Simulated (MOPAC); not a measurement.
# C6H12O (n-butyl vinyl ether) at MNDOD

What is the adiabatic ionisation energy of C6H12O (n-butyl vinyl ether) at MNDOD? 

The results are computed with MOPAC 23.2.5.

5 further runs of the same task are left out: 1 that didn't finish, 4 set aside as unsound or not needed.

### 1 The system as given

The species is C6H12O (19 atoms), meant as a singlet with charge 0. As SMILES, `C=COCCCC`. All atoms were displaced at random from a relaxed shape. This is a higher conformer, about 11 kJ/mol above the lowest found by a separate search. The run starts from this shape.

Some bond lengths: C1–C2 1.317 Å, C2–O3 1.355 Å, O3–C4 1.401 Å, C4–C5 1.505 Å, C5–C6 1.537 Å, C6–C7 1.528 Å, C1–H8 1.056 Å, C1–H9 1.068 Å, C2–H10 1.086 Å, C4–H11 1.101 Å, C4–H12 1.134 Å, C5–H13 1.077 Å, C5–H14 1.115 Å, C6–H15 1.094 Å, C6–H16 1.100 Å, C7–H17 1.089 Å. Some angles: C1–C2–O3 123.3°, C2–O3–C4 117.5°, O3–C4–C5 109.5°, C4–C5–C6 111.0°, C5–C6–C7 111.5°, C1–C2–H10 122.4°, O3–C2–H10 114.3°, C2–C1–H8 119.8°, C2–C1–H9 120.9°, O3–C4–H11 111.1°.

### 2 A geometry optimisation at MNDOD

File job.mop:

```
GNORM=0.01 CYCLES=300 MULLIK PRECISE DISP MNDOD AUX(PRECISION=6) THREADS=1
n-butyl vinyl ether

C      0.711264    -1.804409    -3.065245
C      0.338982    -1.897002    -1.805840
O      0.490845    -0.892412    -0.909009
C      0.014762    -1.108995     0.390822
C      0.240349     0.125541     1.221288
C     -0.653295     1.281689     0.744151
C     -0.393591     2.557206     1.545301
H      1.122509    -0.900758    -3.425975
H      0.587368    -2.625851    -3.736291
H     -0.098488    -2.801326    -1.393756
H     -1.048857    -1.393996     0.380329
H      0.597876    -1.960908     0.861228
H      1.278008     0.411492     1.180625
H      0.006389    -0.092488     2.289155
H     -1.710768     1.012949     0.818100
H     -0.431895     1.481816    -0.314799
H      0.652068     2.850748     1.472311
H     -0.653563     2.411369     2.599185
H     -1.031200     3.361687     1.188834
```

On the command line:

```bash
$ mopac job.mop
```

job.out:

```text
MOPAC v23.2.5
MNDOD CALCULATION RESULTS
[...]
 *  GNORM      - EXIT WHEN GRADIENT NORM DROPS BELOW 0.010
[...]
           Empirical Formula: C6 H12 O  =    19 atoms
      MOLECULAR POINT GROUP   :   C1
[...]
 CYCLE:     1 TIME:   0.012 TIME LEFT:  2.00D  GRAD.:   112.747 HEAT: -34.34312
[...]
 CYCLE:   141 TIME:   0.008 TIME LEFT:  2.00D  GRAD.:     0.019 HEAT: -42.13567
[...]
     SCF FIELD WAS ACHIEVED
[...]
                              SUM =        -42.13567 KCAL/MOL = FINAL HEAT OF FORMATION
          TOTAL ENERGY            =      -1259.73109 EV
          ELECTRONIC ENERGY       =      -5282.18968 EV
          CORE-CORE REPULSION     =       4022.45858 EV
          COSMO AREA              =        165.82 SQUARE ANGSTROMS
          COSMO VOLUME            =        152.63 CUBIC ANGSTROMS
          GRADIENT NORM           =          0.01890          =       0.00434 PER ATOM
          IONIZATION POTENTIAL    =          9.225902 EV
          HOMO LUMO ENERGIES (EV) =         -9.226  1.292
          NO. OF FILLED LEVELS    =         21
          MOLECULAR WEIGHT        =        100.1602         POINT GROUP:  C1
[...]
              NET ATOMIC CHARGES AND DIPOLE CONTRIBUTIONS
  ATOM NO.   TYPE          CHARGE      No. of ELECS.   s-Pop       p-Pop
    1          C          -0.124559        4.1246     1.22588     2.89868
    2          C           0.063884        3.9361     1.21548     2.72063
    3          O          -0.284331        6.2843     1.80889     4.47544
    4          C           0.177466        3.8225     1.22369     2.59885
    5          C          -0.009280        4.0093     1.22183     2.78745
    6          C          -0.019594        4.0196     1.21863     2.80097
    7          C           0.028817        3.9712     1.22069     2.75050
    8          H           0.058676        0.9413     0.94132
    9          H           0.044798        0.9552     0.95520
   10          H           0.056821        0.9432     0.94318
   11          H          -0.008884        1.0089     1.00888
   12          H          -0.011482        1.0115     1.01148
[...]
 DIPOLE           X         Y         Z       TOTAL
 POINT-CHG.    -0.390    -0.424     0.711     0.915
 HYBRID        -0.223    -0.483     0.215     0.573
 SUM           -0.613    -0.906     0.926     1.433
[...]
 * JOB ENDED NORMALLY *
[...]
```

It took 1 s on 1 thread of Intel Xeon Platinum 8259CL at 2.50GHz (Skylake/Cascade Lake), shared host.

Step by step:

```tsv
step	energy from the first frame kept (eV)	largest force (eV/Å)
0	0.0000	2.2080
6	-0.2757	0.6756
12	-0.3232	0.5094
18	-0.3336	0.1651
24	-0.3349	0.0258
30	-0.3357	0.0210
36	-0.3370	0.0231
42	-0.3374	0.0158
48	-0.3376	0.0069
54	-0.3377	0.0064
60	-0.3378	0.0092
66	-0.3379	0.0013
72	-0.3379	0.0010
78	-0.3379	0.0004
84	-0.3379	0.0007
90	-0.3376	0.0453
96	-0.3379	0.0007
102	-0.3378	0.0464
108	-0.3379	0.0020
114	-0.3379	0.0060
120	-0.3378	0.0291
126	-0.3379	0.0019
132	-0.3379	0.0427
138	-0.3379	0.0006
140	-0.3379	0.0004
```

After the run. Some bond lengths: C1–C2 1.349 Å, C2–O3 1.365 Å, O3–C4 1.405 Å, C4–C5 1.551 Å, C5–C6 1.539 Å, C6–C7 1.532 Å, C1–H8 1.087 Å, C1–H9 1.088 Å, C2–H10 1.098 Å, C4–H11 1.122 Å, C4–H12 1.124 Å, C5–H13 1.114 Å, C5–H14 1.115 Å, C6–H15 1.115 Å, C6–H16 1.114 Å, C7–H17 1.109 Å. Some angles: C1–C2–O3 120.2°, C2–O3–C4 119.6°, O3–C4–C5 110.3°, C4–C5–C6 116.0°, C5–C6–C7 114.4°, C1–C2–H10 121.9°, O3–C2–H10 118.0°, C2–C1–H8 124.9°, C2–C1–H9 120.8°, O3–C4–H11 111.3°.

### 3 The doublet cation: a structure relaxation at MNDOD

File c6h12o.mop:

```
MNDOD GNORM=0.05 CYCLES=300 CHARGE=1 DISP UHF AUX(PRECISION=9) THREADS=1
job C6H12O

C 0.748251 1 -1.874070 1 -3.109382 1
C 0.338748 1 -2.012897 1 -1.831420 1
O 0.455815 1 -0.971391 1 -0.956888 1
C 0.011092 1 -1.123951 1 0.367033 1
C 0.252564 1 0.180853 1 1.169491 1
C -0.628932 1 1.382464 1 0.783619 1
C -0.438154 1 2.618403 1 1.668038 1
H 1.181197 1 -0.969506 1 -3.528342 1
H 0.661416 1 -2.698196 1 -3.814410 1
H -0.092770 1 -2.951836 1 -1.459875 1
H -1.075355 1 -1.402653 1 0.401722 1
H 0.563685 1 -1.957617 1 0.878898 1
H 1.326426 1 0.466022 1 1.096093 1
H 0.072820 1 -0.076926 1 2.239786 1
H -1.702257 1 1.083799 1 0.824481 1
H -0.427787 1 1.673430 1 -0.272475 1
H 0.603926 1 2.995380 1 1.631615 1
H -0.687266 1 2.410565 1 2.728521 1
H -1.101661 1 3.439048 1 1.325345 1
```

On the command line:

```bash
$ mopac c6h12o.mop
```

c6h12o.out:

```text
MOPAC v23.2.5
MNDOD CALCULATION RESULTS
[...]
 *  GNORM      - EXIT WHEN GRADIENT NORM DROPS BELOW 0.050
[...]
           Empirical Formula: C6 H12 O  =    19 atoms
      MOLECULAR POINT GROUP   :   C1
[...]
 CYCLE:     1 TIME:   0.012 TIME LEFT:  2.00D  GRAD.:   217.014 HEAT:  158.8387
[...]
 CYCLE:   248 TIME:   0.008 TIME LEFT:  2.00D  GRAD.:     0.049 HEAT:  149.5588
[...]
     SCF FIELD WAS ACHIEVED
[...]
                              SUM =        149.55877 KCAL/MOL = FINAL HEAT OF FORMATION
          TOTAL ENERGY            =      -1251.41860 EV
          ELECTRONIC ENERGY       =      -5268.66553 EV
          CORE-CORE REPULSION     =       4017.24693 EV
          COSMO AREA              =        166.61 SQUARE ANGSTROMS
          COSMO VOLUME            =        154.59 CUBIC ANGSTROMS
          GRADIENT NORM           =          0.04916          =       0.01128 PER ATOM
          IONIZATION POTENTIAL    =         15.597779 EV
          ALPHA SOMO LUMO (EV)    =        -15.598 -6.271
          BETA  SOMO LUMO (EV)    =        -15.598 -7.414
          NO. OF ALPHA ELECTRONS  =         21
          NO. OF BETA  ELECTRONS  =         20
          MOLECULAR WEIGHT        =        100.1602         POINT GROUP:  C1
[...]
              NET ATOMIC CHARGES AND DIPOLE CONTRIBUTIONS
  ATOM NO.   TYPE          CHARGE      No. of ELECS.   s-Pop       p-Pop
    1          C           0.082233        3.9178     1.28136     2.63641
    2          C           0.303575        3.6964     1.25892     2.43750
    3          O          -0.143532        6.1435     1.79123     4.35230
    4          C           0.155024        3.8450     1.25389     2.59108
    5          C          -0.026487        4.0265     1.22528     2.80121
    6          C          -0.023648        4.0236     1.22059     2.80306
    7          C           0.025843        3.9742     1.22032     2.75384
    8          H           0.122272        0.8777     0.87773
    9          H           0.116298        0.8837     0.88370
   10          H           0.127579        0.8724     0.87242
   11          H           0.050462        0.9495     0.94954
   12          H           0.061104        0.9389     0.93890
[...]
 DIPOLE           X         Y         Z       TOTAL
 POINT-CHG.     0.721    -6.134    -5.471     8.251
 HYBRID        -0.238    -0.600    -0.031     0.646
 SUM            0.483    -6.734    -5.503     8.710
[...]
                    (S**2)  =    0.768078
[...]
 * JOB ENDED NORMALLY *
[...]
```

Run time: 2.4 s. Hardware: 1 thread of Intel Xeon Platinum 8259CL at 2.50GHz (Skylake/Cascade Lake), shared host.

The path in brief:

```tsv
step	energy from the first frame kept (eV)	largest force (eV/Å)
0	0.0000	6.7878
10	-0.3836	0.1270
20	-0.3956	0.0692
30	-0.4000	0.0199
40	-0.4004	0.0110
50	-0.4007	0.0249
60	-0.4011	0.0038
70	-0.4011	0.0204
80	-0.4013	0.0079
90	-0.4012	0.0191
100	-0.4013	0.0398
110	-0.4015	0.0099
120	-0.4016	0.0052
130	-0.4016	0.0053
140	-0.4017	0.0079
150	-0.4016	0.0212
160	-0.4017	0.0045
170	-0.4017	0.0055
180	-0.4021	0.0057
190	-0.4016	0.0374
200	-0.4022	0.0092
210	-0.4022	0.0434
220	-0.4023	0.0054
230	-0.4024	0.0052
240	-0.4024	0.0027
247	-0.4024	0.0011
```

After the run. Some bond lengths: C1–C2 1.442 Å, C2–O3 1.293 Å, O3–C4 1.447 Å, C4–C5 1.549 Å, C5–C6 1.541 Å, C6–C7 1.533 Å, C1–H8 1.088 Å, C1–H9 1.088 Å, C2–H10 1.105 Å, C4–H11 1.118 Å, C4–H12 1.120 Å, C5–H13 1.113 Å, C5–H14 1.115 Å, C6–H15 1.114 Å, C6–H16 1.114 Å, C7–H17 1.108 Å. Some angles: C1–C2–O3 118.7°, C2–O3–C4 126.4°, O3–C4–C5 109.7°, C4–C5–C6 115.9°, C5–C6–C7 114.2°, C1–C2–H10 119.9°, O3–C2–H10 121.4°, C2–C1–H8 123.3°, C2–C1–H9 119.3°, O3–C4–H11 109.6°.

### 4 Outcome

Level: MNDOD.

| quantity | value |
| --- | --- |
| run 1, MNDOD: total energy at the end | -46.29426 Eh |
| run 1, MNDOD: dipole moment | 1.43 D |
| run 1, MNDOD: HOMO energy | -9.23 eV |
| run 1, MNDOD: LUMO energy | 1.29 eV |
| run 1, MNDOD: HOMO–LUMO gap | 10.52 eV |
| run 1, MNDOD: heat of formation | -42.1 kcal/mol |
| doublet cation: total energy at the end | -45.98879 Eh |
| doublet cation: HOMO energy (over α and β) | -15.60 eV |
| doublet cation: LUMO energy (over α and β) | -7.41 eV |
| doublet cation: heat of formation | 149.6 kcal/mol |
| doublet cation: ⟨S²⟩ | 0.768 |
| adiabatic ionisation energy (to the doublet cation, no zero-point term) | 8.313 eV |

What this shows: The adiabatic ionisation energy (to the doublet cation, no zero-point term) is 8.31 eV (192 kcal/mol). The optimisation (run 1, MNDOD) took 140 steps and changed the energy by -0.338 eV. Mulliken charges (run 1, MNDOD) run from -0.35 on O3 to +0.15 on C4. The optimisation (doublet cation) took 247 steps and changed the energy by -0.402 eV.
